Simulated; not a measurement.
# Lu2C: from a guess to a relaxed structure, part 2 of 2

Aim: relax a trial structure of Lu2C and see where it ends.

DFT PBE, scalar-relativistic, plane waves, PAW. Earlier steps stand in the parts before.

## Step 4: Full relaxation

The end of the coarse run is made exact in the group found at a tolerance of 0.06 Å and reduced to its primitive cell.

The input, input.yaml:

```yaml
crystal:
  lattice:
    - [4.7478605126, 0.0, 0.0]
    - [-2.3739302563, 4.1117678175, 0.0]
    - [0.0, 0.0, 2.9440816185]
  atoms:
    - { symbol: Lu, position: [0.3333333333, 0.6666666667, 0.5] }
    - { symbol: Lu, position: [0.6666666667, 0.3333333333, 0.5] }
    - { symbol: C, position: [0.0, 0.0, 0.0] }
basis:
  ecutwfc: 420
kpoints:
  mp_grid: { grid: [12, 12, 16] }
hamiltonian:
  xc: pbe
scf:
  occupations: { method: gaussian, width: 0.1 }
output:
  forces: true
  stress: true
  eigenvalues: true
  write_density: true
  write_potential: true
  elf: true
  volumetric_format: npy
relax:
  adjacent_minimum: "off"
  f_tol: 0.01
  max_steps: 80
  cell: { stress_tol: 0.05 }
```

Launch:

```bash
> dft run input.yaml --threads 1 --pin off --max-ram 2048MiB --backend cpu --events-out ev --progress --plain --runs-dir out
```

Output:

```text
Warning: RAYON_NUM_THREADS=1 ignored (pool sized by the plan → 1); use --threads N
Engine: dft, x86_64-unknown-linux-gnu
Pseudopotentials: kind: paw
Pseudopotential: Lu, paw, valence charge 25, recommended cutoff 420 eV (normal), Lu.paw
Pseudopotential: C, paw, valence charge 4, recommended cutoff 420 eV (normal), C.paw
Functional definition: PBE
  parameter kappa = 0.804
  parameter beta = 0.06672455060314922
  exchange = pbe_x(kappa = kappa, mu = beta*pi^2/3)
  correlation = pbe_c(beta = beta)
Crystal: 3 atoms, lattice volume = 57.475 Å³
Basis set: ecut = 420 eV, 1131 PW (Γ), exchange–correlation on 64×64×40 points (8 copies of the dense FFT grid, shifted against one another)
Bands: 33, of which v1, the nominal top of the filled ones, is band 27 counted from 1 (26 counted from 0)
Symmetry: 24 space group operations
Space group: P6/mmm (ITA 191), of the structure as read, at distance tolerance 3.9e-5 Å
k-points: 171 of 2304
Non-local potential: Lu, projectors of the file, l = 0: 3, l = 1: 2, l = 2: 2, l = 3: 3
Non-local potential: C, projectors of the file, l = 0: 2, l = 1: 2, l = 2: 1
PAW form: soft (Blöchl's): semilocal exchange-correlation on the pseudo side does not see the compensation charge
PAW one-centre angular grid: Lu, 590 points (default); XC on 64 Gauss nodes
PAW one-centre angular grid: C, 110 points (default); XC on 64 Gauss nodes
Initial density: superposition of atomic densities (neutral atoms: chi_scale 0, normalization atom), corrected by the library's trained network
Initial wavefunctions: pseudopotential atomic-orbital guess
Functional: x = pbe(κ = 0.804, μ = 0.2195149727645171), c = pbe(β = 0.06672455060314922)
SCF iter   1: F=—  HF=-29710.056522 eV  |F-HF|=—  |Δ(HF+E_count)|=         —  Δρ=7.08e-3  dr2=6.00e-2  ethr=1.77e-3  ⟨swp⟩=5.3  Hψ=26906  notcnv=0
preconditioner: auto → Kerker (q_TF=auto, 2.700 Å⁻¹)  [metal: Δε(μ)=0.003 eV  Ē_g=12.211 eV  σ=0.100 eV  W_gap=0.02  n_scr=26 (ndim 8)  ℏωp=34.6 eV  f_vac=0.000  D(μ)=2.32/eV (n_scr^D=26)]
SCF iter   2: F=—  HF=-29710.046208 eV  |F-HF|=—  |Δ(HF+E_count)|=   1.03e-2  Δρ=2.46e-3  dr2=3.56e-3  ethr=1.11e-4  ⟨swp⟩=2.5  Hψ=12267  notcnv=0  defer=51
SCF iter   3: F=—  HF=-29710.046182 eV  |F-HF|=—  |Δ(HF+E_count)|=   2.69e-5  Δρ=1.45e-3  dr2=1.05e-3  ethr=6.59e-6  ⟨swp⟩=2.8  Hψ=9756  notcnv=0  defer=51
SCF iter   4: F=—  HF=-29710.046309 eV  |F-HF|=—  |Δ(HF+E_count)|=   1.28e-4  Δρ=7.42e-4  dr2=5.34e-4  ethr=1.95e-6  ⟨swp⟩=2.6  Hψ=11641  notcnv=0  defer=53
SCF iter   5: F=—  HF=-29710.046097 eV  |F-HF|=—  |Δ(HF+E_count)|=   2.12e-4  Δρ=2.47e-4  dr2=6.00e-5  ethr=9.89e-7  ⟨swp⟩=3.5  Hψ=13330  notcnv=0  defer=52
SCF iter   6: F=—  HF=-29710.046095 eV  |F-HF|=—  |Δ(HF+E_count)|=   1.59e-6  Δρ=1.65e-4  dr2=1.28e-5  ethr=1.11e-7  ⟨swp⟩=2.9  Hψ=13187  notcnv=0  defer=52
SCF iter   7: F=—  HF=-29710.046092 eV  |F-HF|=—  |Δ(HF+E_count)|=   3.67e-6  Δρ=2.48e-5  dr2=2.64e-7  ethr=2.36e-8  ⟨swp⟩=2.0  Hψ=9466  notcnv=0  defer=52
SCF iter   8: F=—  HF=-29710.046092 eV  |F-HF|=—  |Δ(HF+E_count)|=   2.47e-7  Δρ=2.98e-5  dr2=4.26e-7  ethr=1.85e-10  ⟨swp⟩=19.0  Hψ=73608  notcnv=0
SCF iter   9: F=-29710.046092 eV  HF=-29710.046092 eV  |F-HF|=1.53e-8  |Δ(HF+E_count)|=   6.51e-8  Δρ=7.16e-6  dr2=2.09e-8  ethr=1.85e-10  ⟨swp⟩=10.1  Hψ=54502  notcnv=0
SCF 1 converged in 9 iterations: F = -29710.046092 eV  dr2 = 2.09e-8
relax step   1: F+E_penalty+E_count = -29710.04609168 eV  Δ(F+E_penalty+E_count) = +0.000e0 eV  max|allowed force component| = 1.388e-17 eV/Å  Δτ_max = 0.0000 Å  P = -0.047 GPa  Ω = 57.475 Å³  (9 SCF iters, dr2 threshold 1.00e-7 eV, accepted)
Crystal: 3 atoms, lattice volume = 57.208 Å³
Basis set: ecut = 420 eV, 1119 PW (Γ), exchange–correlation on 64×64×40 points (8 copies of the dense FFT grid, shifted against one another)
Initial density: handed on by an earlier stage of this run
Initial wavefunctions: those handed on with the density
iter 1 solved again at ethr=1.57e-5 eV; its pass at ethr=3.10e-3 eV (dr2=8.50e-3 eV) is discarded
SCF iter   1: F=—  HF=-29710.047746 eV  |F-HF|=—  |Δ(HF+E_count)|=         —  Δρ=2.73e-3  dr2=8.59e-3  ethr=1.57e-5  ⟨swp⟩=3.1  Hψ=40276  notcnv=0
preconditioner: auto → Kerker (q_TF=auto, 2.702 Å⁻¹)  [metal: Δε(μ)=0.008 eV  Ē_g=12.228 eV  σ=0.100 eV  W_gap=0.04  n_scr=26 (ndim 8)  ℏωp=34.7 eV  f_vac=0.000  D(μ)=2.48/eV (n_scr^D=26)]
SCF iter   2: F=—  HF=-29710.046336 eV  |F-HF|=—  |Δ(HF+E_count)|=   1.41e-3  Δρ=1.56e-3  dr2=2.49e-3  ethr=1.57e-5  ⟨swp⟩=1.4  Hψ=5824  notcnv=0
SCF iter   3: F=—  HF=-29710.045722 eV  |F-HF|=—  |Δ(HF+E_count)|=   6.13e-4  Δρ=3.68e-4  dr2=1.96e-4  ethr=4.61e-6  ⟨swp⟩=2.4  Hψ=10122  notcnv=0
SCF iter   4: F=—  HF=-29710.045703 eV  |F-HF|=—  |Δ(HF+E_count)|=   1.96e-5  Δρ=2.54e-4  dr2=4.31e-5  ethr=3.63e-7  ⟨swp⟩=3.2  Hψ=14399  notcnv=0
SCF iter   5: F=—  HF=-29710.045684 eV  |F-HF|=—  |Δ(HF+E_count)|=   1.91e-5  Δρ=1.26e-4  dr2=1.09e-5  ethr=7.97e-8  ⟨swp⟩=3.3  Hψ=13413  notcnv=0
SCF iter   6: F=—  HF=-29710.045680 eV  |F-HF|=—  |Δ(HF+E_count)|=   3.91e-6  Δρ=3.70e-5  dr2=1.18e-6  ethr=2.03e-8  ⟨swp⟩=2.6  Hψ=12012  notcnv=0
SCF iter   7: F=-29710.045680 eV  HF=-29710.045680 eV  |F-HF|=1.47e-8  |Δ(HF+E_count)|=   8.65e-8  Δρ=9.43e-6  dr2=5.40e-8  ethr=5.56e-10  ⟨swp⟩=17.1  Hψ=76550  notcnv=0
SCF 2 converged in 7 iterations: F = -29710.045680 eV  dr2 = 5.40e-8
  Residual-converged pass: ⟨swp⟩=1.0  Hψ=6334  notcnv=0  max |occ|·‖R‖ = 7.1e-9 eV (tolerance 1.0e-8 eV)  dr2=5.40e-8  dr2_onsite=1.22e-8  max |Δocc| = 2.6e-11
relax step   2: F+E_penalty+E_count = -29710.04567969 eV  Δ(F+E_penalty+E_count) = +4.120e-4 eV  max|allowed force component| = 7.132e-17 eV/Å  Δτ_max = 0.0000 Å  P = +0.309 GPa  Ω = 57.208 Å³  energy of the carried Pulay correction = +1.989e-4 eV  (7 SCF iters, dr2 threshold 3.00e-7 eV, rejected (line search))
Crystal: 3 atoms, lattice volume = 57.428 Å³
iter 1 solved again at ethr=5.46e-6 eV; its pass at ethr=3.10e-3 eV (dr2=2.95e-3 eV) is discarded
SCF iter   1: F=—  HF=-29710.047926 eV  |F-HF|=—  |Δ(HF+E_count)|=         —  Δρ=1.56e-3  dr2=2.88e-3  ethr=5.46e-6  ⟨swp⟩=3.2  Hψ=35101  notcnv=0
preconditioner: auto → Kerker (q_TF=auto, 2.700 Å⁻¹)  [metal: Δε(μ)=0.008 eV  Ē_g=12.227 eV  σ=0.100 eV  W_gap=0.05  n_scr=26 (ndim 8)  ℏωp=34.6 eV  f_vac=0.000  D(μ)=2.26/eV (n_scr^D=26)]
SCF iter   2: F=—  HF=-29710.047459 eV  |F-HF|=—  |Δ(HF+E_count)|=   4.67e-4  Δρ=8.84e-4  dr2=8.22e-4  ethr=5.34e-6  ⟨swp⟩=1.4  Hψ=5739  notcnv=0
SCF iter   3: F=—  HF=-29710.047269 eV  |F-HF|=—  |Δ(HF+E_count)|=   1.90e-4  Δρ=2.42e-4  dr2=7.01e-5  ethr=1.52e-6  ⟨swp⟩=2.1  Hψ=9229  notcnv=0
SCF iter   4: F=—  HF=-29710.047274 eV  |F-HF|=—  |Δ(HF+E_count)|=   4.88e-6  Δρ=2.22e-4  dr2=3.23e-5  ethr=1.30e-7  ⟨swp⟩=3.1  Hψ=13686  notcnv=0
SCF iter   5: F=—  HF=-29710.047255 eV  |F-HF|=—  |Δ(HF+E_count)|=   1.89e-5  Δρ=8.34e-5  dr2=4.88e-6  ethr=5.97e-8  ⟨swp⟩=3.5  Hψ=13804  notcnv=0
SCF iter   6: F=—  HF=-29710.047253 eV  |F-HF|=—  |Δ(HF+E_count)|=   1.44e-6  Δρ=2.15e-5  dr2=4.07e-7  ethr=9.03e-9  ⟨swp⟩=2.0  Hψ=9451  notcnv=0
SCF iter   7: F=—  HF=-29710.047253 eV  |F-HF|=—  |Δ(HF+E_count)|=   8.14e-8  Δρ=8.07e-6  dr2=3.24e-8  ethr=7.54e-10  ⟨swp⟩=2.1  Hψ=10349  notcnv=0
SCF iter   8: F=—  HF=-29710.047253 eV  |F-HF|=—  |Δ(HF+E_count)|=  1.24e-10  Δρ=2.05e-6  dr2=2.94e-9  ethr=5.99e-11  ⟨swp⟩=2.6  Hψ=10791  notcnv=0
SCF iter   9: F=—  HF=-29710.047253 eV  |F-HF|=—  |Δ(HF+E_count)|=  1.67e-10  Δρ=4.43e-7  dr2=1.12e-10  ethr=5.44e-12  ⟨swp⟩=2.4  Hψ=10698  notcnv=0
SCF iter  10: F=-29710.047253 eV  HF=-29710.047253 eV  |F-HF|=1.46e-11  |Δ(HF+E_count)|=  4.73e-11  Δρ=2.29e-7  dr2=2.65e-11  ethr=1.00e-12  ⟨swp⟩=10.6  Hψ=47573  notcnv=0
SCF 3 converged in 10 iterations: F = -29710.047253 eV  dr2 = 2.65e-11
relax step   3: F+E_penalty+E_count = -29710.04725319 eV  Δ(F+E_penalty+E_count) = -1.162e-3 eV  max|allowed force component| = 6.977e-17 eV/Å  Δτ_max = 0.0000 Å  P = +0.049 GPa  Ω = 57.428 Å³  energy of the carried Pulay correction = +3.307e-5 eV  (10 SCF iters, accepted)
Crystal: 3 atoms, lattice volume = 57.488 Å³
iter 1 solved again at ethr=1.49e-8 eV; its pass at ethr=3.10e-3 eV (dr2=8.04e-6 eV) is discarded
SCF iter   1: F=—  HF=-29710.047212 eV  |F-HF|=—  |Δ(HF+E_count)|=         —  Δρ=9.75e-5  dr2=7.60e-6  ethr=1.49e-8  ⟨swp⟩=3.0  Hψ=34510  notcnv=0
preconditioner: auto → Kerker (q_TF=auto, 2.700 Å⁻¹)  [metal: Δε(μ)=0.004 eV  Ē_g=12.224 eV  σ=0.100 eV  W_gap=0.02  n_scr=26 (ndim 8)  ℏωp=34.6 eV  f_vac=0.000  D(μ)=2.28/eV (n_scr^D=26)]
SCF iter   2: F=—  HF=-29710.047219 eV  |F-HF|=—  |Δ(HF+E_count)|=   7.08e-6  Δρ=3.41e-5  dr2=6.43e-7  ethr=1.41e-8  ⟨swp⟩=2.0  Hψ=8552  notcnv=0
SCF iter   3: F=—  HF=-29710.047219 eV  |F-HF|=—  |Δ(HF+E_count)|=   1.13e-7  Δρ=2.29e-5  dr2=2.14e-7  ethr=1.19e-9  ⟨swp⟩=2.1  Hψ=10212  notcnv=0
SCF iter   4: F=—  HF=-29710.047219 eV  |F-HF|=—  |Δ(HF+E_count)|=   6.14e-8  Δρ=9.97e-6  dr2=7.64e-8  ethr=3.96e-10  ⟨swp⟩=3.3  Hψ=13748  notcnv=0
SCF iter   5: F=—  HF=-29710.047219 eV  |F-HF|=—  |Δ(HF+E_count)|=   1.08e-8  Δρ=4.30e-6  dr2=1.68e-8  ethr=1.41e-10  ⟨swp⟩=2.4  Hψ=10842  notcnv=0
SCF iter   6: F=-29710.047219 eV  HF=-29710.047219 eV  |F-HF|=2.86e-9  |Δ(HF+E_count)|=   4.24e-9  Δρ=2.07e-6  dr2=2.22e-9  ethr=1.86e-11  ⟨swp⟩=11.8  Hψ=53640  notcnv=0
SCF 4 converged in 6 iterations: F = -29710.047219 eV  dr2 = 2.22e-9
relax step   4: F+E_penalty+E_count = -29710.04721891 eV  Δ(F+E_penalty+E_count) = +3.428e-5 eV  max|allowed force component| = 6.900e-17 eV/Å  Δτ_max = 0.0000 Å  P = +0.003 GPa  Ω = 57.488 Å³  energy of the carried Pulay correction = -1.261e-5 eV  (6 SCF iters, dr2 threshold 1.00e-8 eV, accepted)
Initial wavefunctions: pseudopotential atomic-orbital guess (no wavefunctions were taken with the density)
iter 1 solved again at ethr=2.44e-8 eV; its pass at ethr=3.10e-3 eV (dr2=1.32e-5 eV) is discarded
SCF iter   1: F=—  HF=-29710.047242 eV  |F-HF|=—  |Δ(HF+E_count)|=         —  Δρ=3.28e-5  dr2=1.88e-8  ethr=2.44e-8  ⟨swp⟩=6.0  Hψ=54646  notcnv=0
preconditioner: auto → Kerker (q_TF=auto, 2.700 Å⁻¹)  [metal: Δε(μ)=0.004 eV  Ē_g=12.223 eV  σ=0.100 eV  W_gap=0.02  n_scr=26 (ndim 8)  ℏωp=34.6 eV  f_vac=0.000  D(μ)=2.28/eV (n_scr^D=26)]
SCF iter   2: F=—  HF=-29710.047251 eV  |F-HF|=—  |Δ(HF+E_count)|=   9.15e-6  Δρ=1.68e-5  dr2=5.49e-9  ethr=3.47e-11  ⟨swp⟩=3.8  Hψ=15508  notcnv=0
SCF iter   3: F=—  HF=-29710.047252 eV  |F-HF|=—  |Δ(HF+E_count)|=   5.05e-7  Δρ=7.62e-6  dr2=1.64e-9  ethr=1.02e-11  ⟨swp⟩=3.7  Hψ=14407  notcnv=0
SCF iter   4: F=—  HF=-29710.047252 eV  |F-HF|=—  |Δ(HF+E_count)|=   1.23e-7  Δρ=6.71e-7  dr2=7.79e-11  ethr=3.03e-12  ⟨swp⟩=3.8  Hψ=14337  notcnv=0
SCF iter   5: F=-29710.047252 eV  HF=-29710.047252 eV  |F-HF|=1.09e-11  |Δ(HF+E_count)|=  1.49e-10  Δρ=1.40e-7  dr2=8.45e-12  ethr=1.00e-12  ⟨swp⟩=11.0  Hψ=43963  notcnv=0
SCF 5 converged in 5 iterations: F = -29710.047252 eV  dr2 = 8.45e-12
relax step   5: F+E_penalty+E_count = -29710.04725180 eV  Δ(F+E_penalty+E_count) = -3.289e-5 eV  max|allowed force component| = 7.016e-17 eV/Å  Δτ_max = 0.0000 Å  P = +0.004 GPa  Ω = 57.488 Å³  stress off target by 6.84e-3 GPa  SCF on the basis re-selected at this cell (its energy is not comparable with the rows above)  (5 SCF iters)
basis re-selected at this cell: Δ(F+E_penalty+E_count) = -3.289e-5 eV, ΔP = +0.001 GPa vs the last step (what re-selecting the basis moved, of the pressure what is left beyond the Pulay correction that the steps carried, after the strain that the cell walked since its last selection, with what the two solves' SCF thresholds leave and, on support functions, any second-order correction that the steps lacked; it is no measure of the basis error at this ecutwfc). This SCF's stress stands 6.84e-3 GPa from its target on what of the cell is left free (relax.cell.stress_tol is 5.00e-2 GPa) and its largest allowed force component is 7.02e-17 eV/Å (relax.f_tol is 1.00e-2 eV/Å): within both
SCF converged after 5 iterations
Free energy (F): -29710.047252 eV
Harris-Foulkes:  -29710.047252 eV  (|F-HF|=1.09e-11)
Internal energy: -29710.035839 eV  (E = F + TS)
E sigma→0 (E₀):  -29710.041546 eV
Entropy (-TS):   -0.011412 eV (-3.804 meV/atom)
Fermi energy:    15.282569 eV
--- Per-component energies (eV) ---
  E_band       = 90.660446
  E_kinetic    = 921.706927
  E_local      = -13709.499419  (includes V_loc(G=0)·N_el)
  E_nonlocal   = 1181.681908
  E_hartree    = 5788.460393
  E_xc         = -483.941592
  E_vxc        = -575.638692  (∫ρ·V_xc dr)
  E_paw        = -14847.922626  (= ΣΔE_a)
  E_vpaw       = 695.488841  (= ΣTr[D̂ρ^β])
  E_aug_tail   = 0.000089  (compensation charges beyond the density's cutoff)
  E_ewald      = -8560.521519
  E_smearing   = -0.011412  (= −TS)
  E_closure    = 0.000000  (closes the sum)
  Σ components = -29710.047252   (vs F -29710.047252, Δ=0.00e0)
--- Forces (eV/Å), atoms counted from 1 ---
  atom   1  Lu     0.00000000     0.00000000    -0.00000000
  atom   2  Lu    -0.00000000    -0.00000000     0.00000000
  atom   3  C      0.00000000    -0.00000000     0.00000000
  max |Σ_I F_I| component: 1.16e-18 eV/Å
--- Stress (GPa, compression-positive) ---
        0.006843      -0.000000      -0.000000
       -0.000000       0.006843       0.000000
       -0.000000       0.000000      -0.001789
  P = ⅓ Tr σ = 0.0040 GPa (0.040 kbar)
--- Band table (eV; the first three rows and the last of 171) ---
  k-point 0: bands = ["-41.3054", "-41.0566", "-12.6717", "-12.6717", "-11.4202", "-11.4202", "-11.3808", "-11.0810", "4.9166", "9.7842", "9.8414", "9.9216", "9.9216", "10.0253", "10.0253", "10.0260", "10.0260", "10.0572", "10.0682", "10.0682", "10.1008", "10.1059", "10.1724", "12.4907", "12.6292", "12.6292", "15.1785", "15.3800", "16.8251", "16.8251", "17.2378", "19.5705", "19.5705"]
  k-point 1: bands = ["-41.3024", "-41.0537", "-12.6658", "-12.6658", "-11.4302", "-11.4159", "-11.4159", "-11.1241", "4.9749", "9.7863", "9.8418", "9.9246", "9.9246", "10.0236", "10.0236", "10.0285", "10.0285", "10.0469", "10.0653", "10.0653", "10.1009", "10.1060", "10.1623", "12.6439", "12.6697", "12.6697", "15.0824", "15.5956", "16.7438", "16.7438", "17.2120", "19.2568", "19.2568"]
  k-point 2: bands = ["-41.2937", "-41.0456", "-12.6492", "-12.6492", "-11.5687", "-11.4035", "-11.4035", "-11.2452", "5.1445", "9.7915", "9.8430", "9.9332", "9.9332", "10.0189", "10.0189", "10.0217", "10.0338", "10.0338", "10.0596", "10.0596", "10.1012", "10.1061", "10.1366", "12.7886", "12.7886", "13.0612", "14.7954", "16.2281", "16.4622", "16.4622", "17.2009", "18.7556", "18.7556"]
  k-point 170: bands = ["-41.1040", "-41.1040", "-12.6720", "-12.3507", "-12.3507", "-11.9244", "-11.9244", "-11.1215", "6.7701", "9.9170", "9.9170", "9.9217", "9.9441", "9.9441", "9.9646", "9.9646", "10.0302", "10.0302", "10.0419", "10.0882", "10.1120", "10.1120", "10.1484", "12.0873", "12.8364", "12.8364", "14.3740", "16.1108", "16.1108", "16.8289", "18.5490", "18.5490", "19.7385"]
--- Relaxed structure (4 steps of the walk, 3 accepted, 1 SCFs on fresh bases) ---
  F+E_penalty+E_count = -29710.04725180 eV   max|allowed force component| = 7.016e-17 eV/Å   (the final SCF, on the basis selected at the relaxed cell)
  cell:  # Å, volume = 57.4879 Å³
    - [4.7601511841760145, 0.0, 0.0]
    - [-2.3800755920880072, 4.122411851351007, 0.0]
    - [0.0, 0.0, 2.929570969213053]
  atoms:
    - { symbol: Lu, position: [0.3333333333333333, 0.6666666666666666, 0.5] }
    - { symbol: Lu, position: [0.6666666666666665, 0.3333333333333333, 0.5] }
    - { symbol: C, position: [2.8574055282315382e-36, -7.806577080956746e-36, 0.0] }
```

Run time: 2.3 min. Hardware: 1 thread of Intel Xeon Platinum 8488C (Sapphire Rapids), shared host; peak memory 0.6 GiB.

Relaxation path:

```csv
step,E - E(step 1) (eV/cell),largest force component (eV/Å),pressure (GPa),volume (Å³)
1,0.0000,0.0000,-0.05,57.47
2,0.0004,0.0000,0.31,57.21
3,-0.0012,0.0000,0.05,57.43
4,-0.0011,0.0000,0.00,57.49
5,-0.0012,0.0000,0.00,57.49
```

Step 1 is the start. Step 5 repeats the geometry before it on a plane-wave basis chosen anew for that cell, so its energy need not be comparable with the rows above. Step 2 was tried and not accepted.

|  | before | after | change |
| --- | --- | --- | --- |
| a (Å) | 4.748 | 4.760 | +0.3 % |
| b (Å) | 4.748 | 4.760 | +0.3 % |
| c (Å) | 2.944 | 2.930 | -0.5 % |
| volume (Å³/atom) | 19.16 | 19.16 | 0.0 % |
| shortest distance (Å) | 2.741 | 2.748 | +0.3 % |
| space group (0.01 Å) | P6/mmm | P6/mmm | same |

The run keeps the 24 symmetry operations of the start, so it could not have lowered the symmetry.

Density in a lattice plane of the grid's cell (edges 4.76 and 4.76 Å, at 0.500 of the third edge), which holds Lu.

Ten even steps from ' ' (0.10 e/Å³) to '@' (40.88 e/Å³):
```
                                                
                                                
                                                
                ..::::..                        
              ::==++==::                        
            ::**@@%%++::                        
          ..==%%@@##--..                        
          ::==****--..                          
          ..::::::..                            
                                                
                              ..::::::..        
                            ..--****==::        
                          ..--##@@%%==..        
                          ::++%%@@**::          
                          ::==++==::            
                          ..::::..              
                                                
                                                
                                                
                                                
```
Columns run along the first of these edges and rows up along the second, over one cell in 24 and 20 even steps from the bottom left corner. Atoms in the plane (fractional): Lu at (0.33, 0.67), Lu at (0.67, 0.33).

ELF in the same plane.

Ten even steps from '0' (0.10) to '9' (0.87):
```
011111000000000000111110
111100001233210000111111
111000135677631000111111
110001479999852000111111
100015899999851000111111
000158999999840000000000
000379999999620000000000
001589999996200000111000
002589999862000023454210
001478887410001478887410
001245432000026899998520
000011100000269999998510
000000000002699999997300
000000000004899999985100
111111100015899999851000
111111100025899997410001
111111100013677653100011
111111100001233210000111
001111100000000000011111
001111110000000001111110
```
Columns run along the first of these edges and rows up along the second, over one cell in 24 and 20 even steps from the bottom left corner. Atoms in the plane (fractional): Lu at (0.33, 0.67), Lu at (0.67, 0.33).

Both are smooth fields of the valence electrons: close to the nuclei they are not physical.

The highest ELF values outside the cores: 0.83 in the shell around C, 0.7 Å from C; 0.58 between the atoms, 2.0 Å from Lu.

## Step 5: What came out

What follows sums up all 2 parts. Changes of volume or cell count from the first structure of part 1.

```
                              quantity                                                                       value
symmetry at the end (tolerance 0.05 Å)                                                space group P6/mmm (No. 191)
                     conventional cell  a = 4.760 Å, b = 4.760 Å, c = 2.930 Å, α = 90.00°, β = 90.00°, γ = 120.00°
                                volume                                                               19.16 Å³/atom
              energy over the elements                                                               +1.92 eV/atom
                       gap on the mesh                                                                none (metal)
```

The space group P6/mmm (No. 191) is kept, and the volume per atom shrinks by 15.2 % from the first guess. With a positive formation energy it can't be a ground state. No finished test with a distortion of lower symmetry is shown, so the end may be a saddle point. The runs treat Lu without spin-orbit coupling.
